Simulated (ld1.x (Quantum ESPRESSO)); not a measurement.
# Cr: generating and testing a PAW potential

Aim: build the potential from the settings below, then test how well it stands in for the atom: other configurations, scattering, ghost states and the plane-wave cutoff that it needs.

Method: ld1.x (Quantum ESPRESSO) 7.5, LDA (PW92), scalar-relativistic.

### Step 1. The design

Typed settings, in words:

```json
{
  "element": "chromium (Cr, Z = 24)",
  "type": "PAW",
  "frozen core": "[Ne]",
  "valence charge": "14",
  "reference configuration": "3s2 3p6 3d5 4s1 4p0",
  "partial waves": "3s (bound): rcut 1.20, rcutus 1.45 bohr; 4s (bound): rcut 1.20, rcutus 1.45 bohr; 3p (bound): rcut 1.40, rcutus 1.55 bohr; 4p (bound, empty): rcut 1.40, rcutus 1.55 bohr; 3d (bound): rcut 1.15, rcutus 1.25 bohr; 3d channel at 1.65 Ry: rcut 1.15, rcutus 1.25 bohr",
  "local potential": "all-electron potential smoothed inside 1.10 bohr (lloc = -1)",
  "core correction": "Bessel-smoothed model core inside 0.95 bohr",
  "augmentation charge": "BG, radius 0.85 bohr"
}
```

The nodes and maxima of the atom's own shells, from an earlier all-electron run, set the scale for the radii.

All-electron outer shells of the reference configuration (LDA (PW92), scalar-relativistic, ld1.x):

```tsv
shell	level (eV)	outermost node (bohr)	outermost maximum (bohr)
2s	-665.46	0.09	0.24
2p	-560.29	–	0.20
3s	-73.56	0.36	0.78
3p	-45.35	0.33	0.80
4s	-4.19	1.12	2.74
3d	-3.13	–	0.84
4p	-1.08	1.25	3.85
```

### Step 2. Generation

File Cr.in:

```
 &input
   title='Cr', zed=24., rel=1, dft='PW', iswitch=3,
   config='[Ar] 3d5 4s1 4p0',
   nld=3, rlderiv=1.70, eminld=-7.0, emaxld=5.0, deld=0.02
 /
 &inputp
   pseudotype=3, lpaw=.true., tm=.true., lloc=-1, rcloc=1.10,
   nlcc=.true., new_core_ps=.true., rcore=0.95,
   which_augfun='BG', rmatch_augfun=0.85,
   file_pseudopw='Cr.UPF', file_wfcaegen='ae.wfc', file_wfcncgen='nc.wfc', file_beta='beta', file_chi='chi', file_wfcusgen='us.wfc'
 /
6
3S  1  0   2.00   0.00  1.20  1.45  0.0
4S  2  0   1.00   0.00  1.20  1.45  0.0
3P  2  1   6.00   0.00  1.40  1.55  0.0
4P  3  1   0.00   0.00  1.40  1.55  0.0
3D  3  2   5.00   0.00  1.15  1.25  0.0
3D  3  2   0.00   1.65  1.15  1.25  0.0
 &test
   configts(1)='3s2 3p6 3d5 4s1 4p0'
 /
```

Run with:

```bash
$ ld1.x < Cr.in > Cr.out
```

The output, Cr.out (without the banner and most projector matrices):

```text
     Program LD1 v.7.5
     --------------------------- All-electron run ----------------------------

     Cr
     scalar relativistic calculation

     atomic number is 24.00
     dft =PW   lsd =0 sic =0 latt =0  beta=0.20 tr2=1.0E-14
     Exchange-correlation= PW
                           (   1   4   0   0   0   0   0)
     mesh =1183 r(mesh) =  99.18097 a.u. xmin = -7.00 dx = 0.01250
     1 Ry =  13.60569312 eV, c = 137.03599908

     n l     nl                  e(Ry)          e(Ha)          e(eV)
     1 0     1S 1( 2.00)      -431.1948      -215.5974     -5866.7035
     2 0     2S 1( 2.00)       -48.9107       -24.4553      -665.4634
     2 1     2P 1( 6.00)       -41.1808       -20.5904      -560.2937
     3 0     3S 1( 2.00)        -5.4065        -2.7033       -73.5598
     3 1     3P 1( 6.00)        -3.3331        -1.6665       -45.3486
     3 2     3D 1( 5.00)        -0.2300        -0.1150        -3.1288
     4 0     4S 1( 1.00)        -0.3081        -0.1540        -4.1914
     4 1     4P 1( 0.00)        -0.0793        -0.0396        -1.0787

     final scf error:  8.0E-15 reached in  27 iterations

     Etot =   -2096.962162 Ry,   -1048.481081 Ha,  -28530.623666 eV

     Ekin =    2117.099839 Ry,    1058.549919 Ha,   28804.610715 eV
     Encl =   -5008.509684 Ry,   -2504.254842 Ha,  -68144.245768 eV
     Eh   =     887.488803 Ry,     443.744401 Ha,   12074.900301 eV
     Exc  =     -93.041119 Ry,     -46.520560 Ha,   -1265.888914 eV

     normalization and overlap integrals

     s(1S/1S) =  1.000000  <r> =   0.0637  <r2> =    0.0055  r(max) =   0.0417
     s(2S/2S) =  1.000000  <r> =   0.2939  <r2> =    0.1021  r(max) =   0.2428
     s(2P/2P) =  1.000000  <r> =   0.2602  <r2> =    0.0834  r(max) =   0.1988
     s(3S/3S) =  1.000000  <r> =   0.9036  <r2> =    0.9446  r(max) =   0.7764
     s(3P/3P) =  1.000000  <r> =   0.9672  <r2> =    1.1077  r(max) =   0.7961
     s(3D/3D) =  1.000000  <r> =   1.5113  <r2> =    3.2887  r(max) =   0.8369
     s(4S/4S) =  1.000000  <r> =   3.3953  <r2> =   13.4409  r(max) =   2.7441
     s(4P/4P) =  1.000000  <r> =   5.0444  <r2> =   30.5104  r(max) =   3.8457

     ------------------------ End of All-electron run ------------------------

     --------------------- Generating PAW atomic setup --------------------

      Generating local potential from pseudized AE potential:
      Matching radius rcloc =   1.1000

      Local pseudo, rcloc= 1.102 Estimated cut-off energy=    20.39 Ry

      Computing core charge for nlcc:

       r > 0.96 : true rho core
      Core charge pseudized with two Bessel functions
      Integrated core pseudo-charge :   0.24
      Wfc-us  3S rcutus= 1.451  Estimated cut-off energy=    25.48 Ry
      Wfc-us  4S rcutus= 1.451  Estimated cut-off energy=    51.60 Ry
      Wfc-us  3P rcutus= 1.564  Estimated cut-off energy=    34.29 Ry
      Wfc-us  4P rcutus= 1.564  Estimated cut-off energy=    63.66 Ry
      Wfc-us  3D rcutus= 1.249  Estimated cut-off energy=    72.63 Ry
      Wfc-us  3D rcutus= 1.249  Estimated cut-off energy=    83.93 Ry

     Required augmentation: BG   radius:    0.850000
     Message from routine us2paw:
     WARNING: using Bloechl style augmentation functions is not a good idea, as analytical overlap are not implemented in pwscf: use BESSEL or GAUSS instead.
     Message from routine us2paw:
     WARNING: using Bloechl style augmentation functions is not a good idea, as analytical overlap are not implemented in pwscf: use BESSEL or GAUSS instead.
     Message from routine us2paw:
     WARNING: using Bloechl style augmentation functions is not a good idea, as analytical overlap are not implemented in pwscf: use BESSEL or GAUSS instead.
     Message from routine us2paw:
     WARNING: using Bloechl style augmentation functions is not a good idea, as analytical overlap are not implemented in pwscf: use BESSEL or GAUSS instead.
     [... 1 repeated line left out ...]
     WARNING: using Bloechl style augmentation functions is not a good idea, as analytical overlap are not implemented in pwscf: use BESSEL or GAUSS instead.
     [... 1 repeated line left out ...]
     WARNING: using Bloechl style augmentation functions is not a good idea, as analytical overlap are not implemented in pwscf: use BESSEL or GAUSS instead.
     [... 1 repeated line left out ...]
     WARNING: using Bloechl style augmentation functions is not a good idea, as analytical overlap are not implemented in pwscf: use BESSEL or GAUSS instead.
     [... 1 repeated line left out ...]
     WARNING: using Bloechl style augmentation functions is not a good idea, as analytical overlap are not implemented in pwscf: use BESSEL or GAUSS instead.
     [... 1 repeated line left out ...]
     WARNING: using Bloechl style augmentation functions is not a good idea, as analytical overlap are not implemented in pwscf: use BESSEL or GAUSS instead.
     [... 1 repeated line left out ...]
     WARNING: using Bloechl style augmentation functions is not a good idea, as analytical overlap are not implemented in pwscf: use BESSEL or GAUSS instead.
     [... 1 repeated line left out ...]
     WARNING: using Bloechl style augmentation functions is not a good idea, as analytical overlap are not implemented in pwscf: use BESSEL or GAUSS instead.
     [... 1 repeated line left out ...]
     WARNING: using Bloechl style augmentation functions is not a good idea, as analytical overlap are not implemented in pwscf: use BESSEL or GAUSS instead.
     [... 1 repeated line left out ...]
     WARNING: using Bloechl style augmentation functions is not a good idea, as analytical overlap are not implemented in pwscf: use BESSEL or GAUSS instead.
     [... 1 repeated line left out ...]
     WARNING: using Bloechl style augmentation functions is not a good idea, as analytical overlap are not implemented in pwscf: use BESSEL or GAUSS instead.
     [... 1 repeated line left out ...]
     WARNING: using Bloechl style augmentation functions is not a good idea, as analytical overlap are not implemented in pwscf: use BESSEL or GAUSS instead.
     [... 1 repeated line left out ...]
     WARNING: using Bloechl style augmentation functions is not a good idea, as analytical overlap are not implemented in pwscf: use BESSEL or GAUSS instead.
     [... 1 repeated line left out ...]
     WARNING: using Bloechl style augmentation functions is not a good idea, as analytical overlap are not implemented in pwscf: use BESSEL or GAUSS instead.
     [... 1 repeated line left out ...]
     WARNING: using Bloechl style augmentation functions is not a good idea, as analytical overlap are not implemented in pwscf: use BESSEL or GAUSS instead.
     [... 1 repeated line left out ...]
     WARNING: using Bloechl style augmentation functions is not a good idea, as analytical overlap are not implemented in pwscf: use BESSEL or GAUSS instead.
     [... 1 repeated line left out ...]
     WARNING: using Bloechl style augmentation functions is not a good idea, as analytical overlap are not implemented in pwscf: use BESSEL or GAUSS instead.
     [... 1 repeated line left out ...]
     WARNING: using Bloechl style augmentation functions is not a good idea, as analytical overlap are not implemented in pwscf: use BESSEL or GAUSS instead.
     [... 1 repeated line left out ...]
     WARNING: using Bloechl style augmentation functions is not a good idea, as analytical overlap are not implemented in pwscf: use BESSEL or GAUSS instead.
     [... 1 repeated line left out ...]
     WARNING: using Bloechl style augmentation functions is not a good idea, as analytical overlap are not implemented in pwscf: use BESSEL or GAUSS instead.
     [... 1 repeated line left out ...]
     WARNING: using Bloechl style augmentation functions is not a good idea, as analytical overlap are not implemented in pwscf: use BESSEL or GAUSS instead.
     [... 1 repeated line left out ...]
     WARNING: using Bloechl style augmentation functions is not a good idea, as analytical overlap are not implemented in pwscf: use BESSEL or GAUSS instead.
     Gaussians generated with zeta:    41.868512

     Estimated PAW energy = -243.360052 Ryd

     The PAW screened D coefficients
     8.48836     3.63846     0.00000     0.00000     0.00000     0.00000
     3.63846     1.32344     0.00000     0.00000     0.00000     0.00000
     0.00000     0.00000    -0.63664     0.38599     0.00000     0.00000
     0.00000     0.00000     0.38599     0.07891     0.00000     0.00000
     0.00000     0.00000     0.00000     0.00000    -0.91803    -0.64415
     0.00000     0.00000     0.00000     0.00000    -0.64415    -0.41857

     The PAW descreened D coefficients (US)
    -1.73712    -2.68938     0.00000     0.00000     0.00000     0.00000
    -2.68938    -1.57733     0.00000     0.00000     0.00000     0.00000
     0.00000     0.00000     9.57361    -0.84802     0.00000     0.00000
     0.00000     0.00000    -0.84802    -0.91332     0.00000     0.00000
     0.00000     0.00000     0.00000     0.00000     4.59782     4.12184
     0.00000     0.00000     0.00000     0.00000     4.12184     3.68072

     ------------------- End of pseudopotential generation -------------------

     [... the all-electron block is printed once more ...]


     Computing logarithmic derivative in   1.69590
     Computing logarithmic derivative in   1.69590
     Computing the partial wave expansion
     R is outside the sphere for l=    0 j= 0.00
     R is outside the sphere for l=    0 j= 0.00
     R is outside the sphere for l=    1 j= 0.00
     R is outside the sphere for l=    1 j= 0.00
     R is outside the sphere for l=    2 j= 0.00
     R is outside the sphere for l=    2 j= 0.00

     ---------------------- Testing the pseudopotential ----------------------

     Cr
     scalar relativistic calculation

     atomic number is 24.00   valence charge is 14.00
     dft = SLA  PW   NOGX NOGC   lsd =0 sic =0 latt =0  beta=0.20 tr2=1.0E-14
     mesh =1183 r(mesh) =  99.18097 xmin = -7.00 dx = 0.01250

     n l     nl             e AE (Ry)        e PS (Ry)    De AE-PS (Ry)
     1 0     3S   1( 2.00)       -5.40655       -5.40656        0.00001
     2 1     3P   1( 6.00)       -3.33306       -3.33306       -0.00000
     3 2     3D   1( 5.00)       -0.22996       -0.22996        0.00000
     2 0     4S   1( 1.00)       -0.30806       -0.30807        0.00001
     3 1     4P   1( 0.00)       -0.07928       -0.07929        0.00001

     eps = 3.3E-15  iter = 10

     Etot =   -2096.962162 Ry,   -1048.481081 Ha,  -28530.623666 eV
     Etotps =  -243.360036 Ry,    -121.680018 Ha,   -3311.081972 eV

     Ekin =     200.548176 Ry,     100.274088 Ha,    2728.596939 eV
     Encl =    -498.154858 Ry,    -249.077429 Ha,   -6777.742129 eV
     Ehrt =     147.287820 Ry,      73.643910 Ha,    2003.952886 eV
     Ecxc =     -93.041174 Ry,     -46.520587 Ha,   -1265.889667 eV
     (Ecc =      -0.221185 Ry,      -0.110593 Ha,      -3.009380 eV)

     ---------------------- End of pseudopotential test ----------------------
```

It took 3.6 s on 1 thread of Neoverse-N1, shared host. This counts the later configuration tests of the new file too.

Partial waves on a coarse radial grid (AE all-electron, PS pseudo):

| r (bohr) | 4p AE | 4p PS |
| --- | --- | --- |
| 0.078 | -0.0616 | 0.0096 |
| 0.155 | -0.0931 | 0.0367 |
| 0.232 | -0.0662 | 0.0774 |
| 0.310 | -0.0098 | 0.1266 |
| 0.388 | 0.0505 | 0.1771 |
| 0.465 | 0.1003 | 0.2214 |
| 0.542 | 0.1353 | 0.2544 |
| 0.620 | 0.1550 | 0.2726 |
| 0.698 | 0.1605 | 0.2735 |
| 0.775 | 0.1545 | 0.2581 |
| 0.852 | 0.1399 | 0.2289 |
| 0.930 | 0.1186 | 0.1893 |
| 1.008 | 0.0927 | 0.1441 |
| 1.085 | 0.0644 | 0.0979 |
| 1.162 | 0.0344 | 0.0535 |
| 1.240 | 0.0032 | 0.0122 |
| 1.318 | -0.0280 | -0.0248 |
| 1.395 | -0.0584 | -0.0577 |
| 1.472 | -0.0880 | -0.0880 |
| 1.550 | -0.1170 | -0.1170 |
| 1.628 | -0.1448 | -0.1448 |
| 1.705 | -0.1710 | -0.1710 |
| 1.782 | -0.1959 | -0.1959 |
| 1.860 | -0.2197 | -0.2197 |
| 1.938 | -0.2421 | -0.2421 |
| 2.015 | -0.2628 | -0.2628 |

(Continued in part 2 of 2.)
